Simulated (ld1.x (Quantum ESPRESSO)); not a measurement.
**Technetium: generating and testing a PAW potential**

Task: generate the file, and judge it by its errors in other configurations, its logarithmic derivatives, its ghosts and its cutoff.

The numbers are computed with ld1.x (Quantum ESPRESSO) 7.5 (PBE, scalar-relativistic, spin-unpolarised reference atom).

## (1) The design

The settings as typed:

* element: technetium (Tc, Z = 43)
* type: PAW
* frozen core: [Ar] 3d10
* valence charge: 15
* reference configuration: 4s2 4p6 4d5 5s1.5 5p0 (charge +0.5)
* partial waves: 4s (bound): rcut 1.50, rcutus 1.60 bohr; 5s (bound): rcut 1.50, rcutus 1.60 bohr; 4p (bound): rcut 1.90, rcutus 2.30 bohr; 5p (bound, empty): rcut 1.90, rcutus 2.30 bohr; 4d (bound): rcut 1.00, rcutus 1.30 bohr; 4d channel at 3.3 Ry: rcut 1.00, rcutus 1.30 bohr
* local potential: all-electron potential smoothed inside 1.60 bohr (lloc = -1)
* core correction: Bessel-smoothed model core inside 0.95 bohr
* augmentation charge: BESSEL, radius 0.95 bohr

## (2) Generating the potential

Tc.in reads:

```
 &input
   title='Tc', zed=43., rel=1, dft='PBE', iswitch=3,
   config='[Kr] 4d5 5s1.5 5p0',
   nld=3, rlderiv=2.50, eminld=-8.0, emaxld=5.0, deld=0.04
 /
 &inputp
   pseudotype=3, lpaw=.true., tm=.true., lloc=-1, rcloc=1.60,
   nlcc=.true., new_core_ps=.true., rcore=0.95,
   which_augfun='BESSEL', rmatch_augfun=0.95,
   file_pseudopw='Tc.UPF', file_wfcaegen='ae.wfc', file_wfcncgen='nc.wfc', file_beta='beta', file_chi='chi', file_wfcusgen='us.wfc'
 /
6
4S  1  0   2.00   0.00  1.50  1.60  0.0
5S  2  0   1.50   0.00  1.50  1.60  0.0
4P  2  1   6.00   0.00  1.90  2.30  0.0
5P  3  1   0.00   0.00  1.90  2.30  0.0
4D  3  2   5.00   0.00  1.00  1.30  0.0
4D  3  2   0.00   3.30  1.00  1.30  0.0
 &test
   configts(1)='4s2 4p6 4d5 5s1.5 5p0'
 /
```

Command:

```
$ ld1.x < Tc.in > Tc.out
```

The output, Tc.out (without the banner and most projector matrices):

```text
     Program LD1 v.7.5
     --------------------------- All-electron run ----------------------------

     Tc
     scalar relativistic calculation

     atomic number is 43.00
     dft =PBE   lsd =0 sic =0 latt =0  beta=0.20 tr2=1.0E-14
     Exchange-correlation= PBE
                           (   1   4   3   4   0   0   0)
     mesh =1231 r(mesh) = 100.86670 a.u. xmin = -7.00 dx = 0.01250
     1 Ry =  13.60569312 eV, c = 137.03599908

     n l     nl                  e(Ry)          e(Ha)          e(eV)
     1 0     1S 1( 2.00)     -1534.0922      -767.0461    -20872.3870
     2 0     2S 1( 2.00)      -219.0988      -109.5494     -2980.9909
     2 1     2P 1( 6.00)      -196.1152       -98.0576     -2668.2833
     3 0     3S 1( 2.00)       -38.3845       -19.1922      -522.2471
     3 1     3P 1( 6.00)       -30.8394       -15.4197      -419.5921
     4 0     4S 1( 2.00)        -5.6600        -2.8300       -77.0086
     4 1     4P 1( 6.00)        -3.6000        -1.8000       -48.9810
     3 2     3D 1(10.00)       -18.6313        -9.3156      -253.4915
     4 2     4D 1( 5.00)        -0.7527        -0.3764       -10.2415
     5 0     5S 1( 1.50)        -0.5970        -0.2985        -8.1228
     5 1     5P 1( 0.00)        -0.2949        -0.1475        -4.0126

     final scf error:  7.0E-15 reached in  23 iterations

     Etot =   -8570.948512 Ry,   -4285.474256 Ha, -116613.695225 eV

     Ekin =    8850.240654 Ry,    4425.120327 Ha,  120413.658402 eV
     Encl =  -20644.897076 Ry,  -10322.448538 Ha, -280888.134166 eV
     Eh   =    3479.951501 Ry,    1739.975750 Ha,   47347.152204 eV
     Exc  =    -256.243591 Ry,    -128.121796 Ha,   -3486.371665 eV

     normalization and overlap integrals

     s(1S/1S) =  1.000000  <r> =   0.0343  <r2> =    0.0016  r(max) =   0.0224
     s(2S/2S) =  1.000000  <r> =   0.1496  <r2> =    0.0264  r(max) =   0.1257
     s(2P/2P) =  1.000000  <r> =   0.1304  <r2> =    0.0208  r(max) =   0.1004
     s(3S/3S) =  1.000000  <r> =   0.4154  <r2> =    0.1976  r(max) =   0.3730
     s(3P/3P) =  1.000000  <r> =   0.4163  <r2> =    0.2016  r(max) =   0.3638
     s(4S/4S) =  1.000000  <r> =   1.0578  <r2> =    1.2678  r(max) =   0.9525
     s(4P/4P) =  1.000000  <r> =   1.1724  <r2> =    1.5755  r(max) =   1.0266
     s(3D/3D) =  1.000000  <r> =   0.3990  <r2> =    0.1910  r(max) =   0.3131
     s(4D/4D) =  1.000000  <r> =   1.6969  <r2> =    3.5166  r(max) =   1.2697
     s(5S/5S) =  1.000000  <r> =   3.1552  <r2> =   11.3450  r(max) =   2.6880
     s(5P/5P) =  1.000000  <r> =   4.1840  <r2> =   20.1670  r(max) =   3.4086

     ------------------------ End of All-electron run ------------------------

     --------------------- Generating PAW atomic setup --------------------

      Generating local potential from pseudized AE potential:
      Matching radius rcloc =   1.6000

      Local pseudo, rcloc= 1.590 Estimated cut-off energy=     9.81 Ry

      Computing core charge for nlcc:

       r > 0.95 : true rho core
      Core charge pseudized with two Bessel functions
      Integrated core pseudo-charge :   5.45
      Wfc-us  4S rcutus= 1.590  Estimated cut-off energy=    21.34 Ry
      Wfc-us  5S rcutus= 1.590  Estimated cut-off energy=    42.24 Ry
      Wfc-us  4P rcutus= 2.314  Estimated cut-off energy=    16.53 Ry
      Wfc-us  5P rcutus= 2.314  Estimated cut-off energy=    31.11 Ry
      Wfc-us  4D rcutus= 1.302  Estimated cut-off energy=    65.58 Ry
      Wfc-us  4D rcutus= 1.302  Estimated cut-off energy=    77.06 Ry

     Required augmentation: BESSEL   radius:    0.950000
     Suggested rho cutoff for augmentation: 109.44 Ry

     Estimated PAW energy = -395.238170 Ryd

     The PAW screened D coefficients
    10.21459     4.01971     0.00000     0.00000     0.00000     0.00000
     4.01971     1.51627     0.00000     0.00000     0.00000     0.00000
     0.00000     0.00000    -1.88486     1.45039     0.00000     0.00000
     0.00000     0.00000     1.45039     1.36685     0.00000     0.00000
     0.00000     0.00000     0.00000     0.00000    -0.16364    -0.19349
     0.00000     0.00000     0.00000     0.00000    -0.19349    -0.19701

     The PAW descreened D coefficients (US)
    -0.75055    -0.70676     0.00000     0.00000     0.00000     0.00000
    -0.70676    -0.51606     0.00000     0.00000     0.00000     0.00000
     0.00000     0.00000     9.94511    -3.20092     0.00000     0.00000
     0.00000     0.00000    -3.20092    -6.38327     0.00000     0.00000
     0.00000     0.00000     0.00000     0.00000    -0.05165    -0.04520
     0.00000     0.00000     0.00000     0.00000    -0.04520     0.01200

     ------------------- End of pseudopotential generation -------------------

     [... the all-electron block is printed once more ...]


     Computing logarithmic derivative in   2.50946
     Computing logarithmic derivative in   2.50946
     Computing the partial wave expansion
     R is outside the sphere for l=    0 j= 0.00
     R is outside the sphere for l=    0 j= 0.00
     R is outside the sphere for l=    1 j= 0.00
     R is outside the sphere for l=    1 j= 0.00
     R is outside the sphere for l=    2 j= 0.00
     R is outside the sphere for l=    2 j= 0.00

     ---------------------- Testing the pseudopotential ----------------------

     Tc
     scalar relativistic calculation

     atomic number is 43.00   valence charge is 15.00
     dft = SLA  PW   PBX  PBC   lsd =0 sic =0 latt =0  beta=0.20 tr2=1.0E-14
     mesh =1231 r(mesh) = 100.86670 xmin = -7.00 dx = 0.01250

     n l     nl             e AE (Ry)        e PS (Ry)    De AE-PS (Ry)
     1 0     4S   1( 2.00)       -5.66003       -5.65983       -0.00020
     2 1     4P   1( 6.00)       -3.60003       -3.59981       -0.00023
     3 2     4D   1( 5.00)       -0.75274       -0.75266       -0.00008
     2 0     5S   1( 1.50)       -0.59702       -0.59701       -0.00000
     3 1     5P   1( 0.00)       -0.29492       -0.29495        0.00003

     eps = 2.8E-15  iter = 13

     Etot =   -8570.948512 Ry,   -4285.474256 Ha, -116613.695225 eV
     Etotps =  -395.238164 Ry,    -197.619082 Ha,   -5377.489173 eV

     Ekin =     224.256158 Ry,     112.128079 Ha,    3051.160462 eV
     Encl =    -492.127347 Ry,    -246.063673 Ha,   -6695.733657 eV
     Ehrt =     128.877691 Ry,      64.438845 Ha,    1753.470308 eV
     Ecxc =    -256.244666 Ry,    -128.122333 Ha,   -3486.386286 eV
     (Ecc =     -12.873183 Ry,      -6.436591 Ha,    -175.148574 eV)

     ---------------------- End of pseudopotential test ----------------------
```

It took 1.7 s on 1 thread of Neoverse-V1, shared host. (Generation and the later configuration tests together.)

All-electron and pseudo partial waves u(r) = r·R(r), from the program's wave files:

| r (bohr) | 4d AE | 4d PS |
| --- | --- | --- |
| 0.115 | -0.1894 | 0.0046 |
| 0.230 | -0.3828 | 0.0346 |
| 0.345 | -0.3141 | 0.1058 |
| 0.460 | -0.0958 | 0.2185 |
| 0.575 | 0.1556 | 0.3582 |
| 0.690 | 0.3801 | 0.5018 |
| 0.805 | 0.5563 | 0.6266 |
| 0.920 | 0.6810 | 0.7186 |
| 1.035 | 0.7593 | 0.7754 |
| 1.150 | 0.8000 | 0.8038 |
| 1.265 | 0.8122 | 0.8122 |
| 1.380 | 0.8038 | 0.8038 |
| 1.495 | 0.7815 | 0.7815 |
| 1.610 | 0.7500 | 0.7500 |
| 1.725 | 0.7129 | 0.7129 |
| 1.840 | 0.6728 | 0.6728 |
| 1.955 | 0.6317 | 0.6317 |
| 2.070 | 0.5906 | 0.5906 |
| 2.185 | 0.5504 | 0.5504 |
| 2.300 | 0.5116 | 0.5116 |
| 2.415 | 0.4747 | 0.4747 |
| 2.530 | 0.4396 | 0.4396 |
| 2.645 | 0.4065 | 0.4065 |
| 2.760 | 0.3755 | 0.3755 |
| 2.875 | 0.3465 | 0.3465 |
| 2.990 | 0.3193 | 0.3193 |

## (3) Configuration tests

Tc.test.in reads:

```
 &input
   title='Tc', zed=43., rel=1, dft='PBE', iswitch=2,
   config='[Kr] 4d5 5s1.5 5p0'
 /
 &test
   file_pseudo='Tc.UPF', nconf=8,
   configts(1)='4s2 4p6 4d5 5s1.5 5p0',
   configts(2)='4s2 4p6 4d5 5s2 5p0',
   configts(3)='4s2 4p6 4d5 5s1 5p0',
   configts(4)='4s2 4p6 4d5 5s0 5p0',
   configts(5)='4s2 4p6 4d5 5s0 5p1',
   configts(6)='4s2 4p6 4d5.5 5s1.5 5p0',
   configts(7)='4s2 4p6 4d5 5s0 5p2',
   configts(8)='4s2 4p6 4d3 5s0 5p0'
 /
```

Command:

```
$ ld1.x < Tc.test.in > Tc.test.out
```

Tc.test.out, the pseudopotential blocks:

```text
     ---------------------- Testing the pseudopotential ----------------------

     Tc
     scalar relativistic calculation

     atomic number is 43.00   valence charge is 15.00
     dft =SLA  PW   PBX  PBC   lsd =0 sic =0 latt =0  beta=0.20 tr2=1.0E-14
     mesh =1231 r(mesh) = 100.86670 xmin = -7.00 dx = 0.01250

     n l     nl             e AE (Ry)        e PS (Ry)    De AE-PS (Ry)
     1 0     4S   1( 2.00)       -5.66003       -5.65983       -0.00020
     2 1     4P   1( 6.00)       -3.60003       -3.59981       -0.00023
     3 2     4D   1( 5.00)       -0.75274       -0.75266       -0.00008
     2 0     5S   1( 1.50)       -0.59702       -0.59701       -0.00000
     3 1     5P   1( 0.00)       -0.29492       -0.29495        0.00003

     eps = 2.8E-15  iter = 13

     Etot =   -8570.948512 Ry,   -4285.474256 Ha, -116613.695225 eV
     Etotps =  -395.238164 Ry,    -197.619082 Ha,   -5377.489173 eV

     Ekin =     224.256158 Ry,     112.128079 Ha,    3051.160462 eV
     Encl =    -492.127347 Ry,    -246.063673 Ha,   -6695.733657 eV
     Ehrt =     128.877691 Ry,      64.438845 Ha,    1753.470308 eV
     Ecxc =    -256.244666 Ry,    -128.122333 Ha,   -3486.386286 eV
     (Ecc =     -12.873183 Ry,      -6.436591 Ha,    -175.148574 eV)

     ---------------------- End of pseudopotential test ----------------------

     ---------------------- Testing the pseudopotential ----------------------

     Tc
     [...]
     n l     nl             e AE (Ry)        e PS (Ry)    De AE-PS (Ry)
     1 0     4S   1( 2.00)       -5.39325       -5.39114       -0.00211
     2 1     4P   1( 6.00)       -3.33261       -3.33140       -0.00122
     3 2     4D   1( 5.00)       -0.48964       -0.48899       -0.00065
     2 0     5S   1( 2.00)       -0.37064       -0.37076        0.00011
     3 1     5P   1( 0.00)       -0.10285       -0.10276       -0.00009

     eps = 3.0E-15  iter = 19

     Etot =   -8571.189731 Ry,   -4285.594865 Ha, -116616.977176 eV
     Etotps =  -395.479470 Ry,    -197.739735 Ha,   -5380.772309 eV
     dEtot_ae =      -0.241219 Ry
     dEtot_ps =      -0.241306 Ry,   Delta E=       0.000087 Ry

     [...]
     ---------------------- End of pseudopotential test ----------------------

     ---------------------- Testing the pseudopotential ----------------------

     Tc
     [...]
     n l     nl             e AE (Ry)        e PS (Ry)    De AE-PS (Ry)
     1 0     4S   1( 2.00)       -5.94928       -5.95115        0.00187
     2 1     4P   1( 6.00)       -3.88973       -3.89068        0.00095
     3 2     4D   1( 5.00)       -1.03602       -1.03664        0.00062
     2 0     5S   1( 1.00)       -0.83742       -0.83731       -0.00011
     3 1     5P   1( 0.00)       -0.50476       -0.50511        0.00035

     eps = 4.6E-15  iter = 15

     Etot =   -8570.590496 Ry,   -4285.295248 Ha, -116608.824173 eV
     Etotps =  -394.880108 Ry,    -197.440054 Ha,   -5372.617568 eV
     dEtot_ae =       0.358016 Ry
     dEtot_ps =       0.358056 Ry,   Delta E=      -0.000041 Ry

     [...]
     ---------------------- End of pseudopotential test ----------------------

     ---------------------- Testing the pseudopotential ----------------------

     Tc
     [...]
     n l     nl             e AE (Ry)        e PS (Ry)    De AE-PS (Ry)
     1 0     4S   1( 2.00)       -6.58649       -6.59173        0.00524  !
     2 1     4P   1( 6.00)       -4.52668       -4.52980        0.00312
     3 2     4D   1( 5.00)       -1.65381       -1.65583        0.00201
     2 0     5S   1( 0.00)       -1.35329       -1.35315       -0.00014
     3 1     5P   1( 0.00)       -0.96265       -0.96466        0.00200

     eps = 4.5E-15  iter = 23

     Etot =   -8569.498933 Ry,   -4284.749466 Ha, -116593.972699 eV
     Etotps =  -393.788516 Ry,    -196.894258 Ha,   -5357.765698 eV
     dEtot_ae =       1.449579 Ry
     dEtot_ps =       1.449649 Ry,   Delta E=      -0.000070 Ry

     [...]
     ---------------------- End of pseudopotential test ----------------------
```

4 tests gave no usable energy difference (4s2 4p6 4d5 5s0 5p1; 4s2 4p6 4d5.5 5s1.5 5p0; 4s2 4p6 4d5 5s0 5p2; 4s2 4p6 4d3 5s0 5p0); the test run stopped with "negative rho".

Excitation and ionisation energies from 4s2 4p6 4d5 5s1.5 5p0, with the error of the potential.

| valence configuration | charge | ΔE all-electron (eV) | error AE − PS (meV) |
| --- | --- | --- | --- |
| 4s2 4p6 4d5 5s2 5p0 | 0 | -3.282 | +1.2 |
| 4s2 4p6 4d5 5s1 5p0 | +1 | 4.871 | -0.6 |
| 4s2 4p6 4d5 5s0 5p0 | +2 | 19.723 | -1.0 |

## (4) Scattering by logarithmic derivatives

Taken from the files of the generation run. The phase is arctan(r·u′/u) with u = r·R, unwrapped, with energies in Ry. A pole is an energy at which the radial function vanishes at the test radius. The pseudo phase is shifted by a multiple of π to meet the all-electron one at the reference energy. Levels narrower than the energy grid can be missing from the poles. Left out: s, p, where the overlap operator is not positive , so their phases aren't trusted. The last column is the largest difference on the grid between −1 and +1 Ry.

| channel | radius (bohr) | reference (Ry) | poles AE | poles PS | window around the reference with phases within 0.05 rad (Ry) | largest difference near zero (rad) |
| --- | --- | --- | --- | --- | --- | --- |
| d | 2.51 | -0.75 | -0.27 | -0.27 | the whole range | 0.000 |

Phases (rad) along the scan:

| E (Ry) | d AE | d PS |
| --- | --- | --- |
| -8.00 | 1.426 | 1.426 |
| -7.52 | 1.421 | 1.421 |
| -7.04 | 1.416 | 1.416 |
| -6.56 | 1.410 | 1.410 |
| -6.08 | 1.403 | 1.403 |
| -5.60 | 1.395 | 1.395 |
| -5.12 | 1.386 | 1.386 |
| -4.64 | 1.375 | 1.375 |
| -4.16 | 1.362 | 1.362 |
| -3.68 | 1.346 | 1.346 |
| -3.20 | 1.325 | 1.325 |
| -2.72 | 1.295 | 1.295 |
| -2.24 | 1.248 | 1.248 |
| -1.76 | 1.159 | 1.159 |
| -1.28 | 0.879 | 0.879 |
| -0.80 | -0.884 | -0.884 |
| -0.32 | -1.547 | -1.547 |
| 0.16 | -1.701 | -1.701 |
| 0.64 | -1.798 | -1.798 |
| 1.12 | -1.901 | -1.900 |
| 1.60 | -2.055 | -2.055 |
| 2.08 | -2.373 | -2.372 |
| 2.56 | -3.141 | -3.140 |
| 3.04 | -3.968 | -3.967 |
| 3.52 | -4.316 | -4.316 |
| 4.00 | -4.472 | -4.472 |
| 4.48 | -4.559 | -4.559 |
| 4.96 | -4.615 | -4.615 |

## (5) Cutoff and ghost test in a Bessel basis

This step uses the generator's waves and projectors in a separate script. Basis: spherical Bessel functions vanishing at 20 bohr, q² up to the cutoff; potential fixed at the reference.

No cutoffs are read. The overlap operator is not positive in s, p (lowest eigenvalue -4.658), so the test is not defined there. The ghost test is not conclusive.

## (6) Outcome

| quantity | value |
| --- | --- |
| cutoffs | not determined |
| bound ghosts | not determined |
| largest test error (AE − PS) | +1.2 meV, for 4s2 4p6 4d5 5s2 5p0 (4 tests unsolved) |
| largest phase difference near zero energy, channels read | 0.000 rad |
| lowest eigenvalue of the overlap (Bessel basis) | -4.658 (s) |

What this shows: The overlap operator is not positive definite in s, p, so a plane-wave run would break down once the basis is large enough. The worst unpolarised test, 4s2 4p6 4d5 5s2 5p0, is off by 1.2 meV on 3.3 eV; by total energies transferability rates as very good where solved. The test run broke off, so later configurations gave nothing; the verdict rests on few tests. No cutoffs are read. Ghosts could not be judged. Near zero energy the phases of the channels with partial waves that could be evaluated agree within 0.001 rad. These are tests on the free atom; a crystal test is still owed.
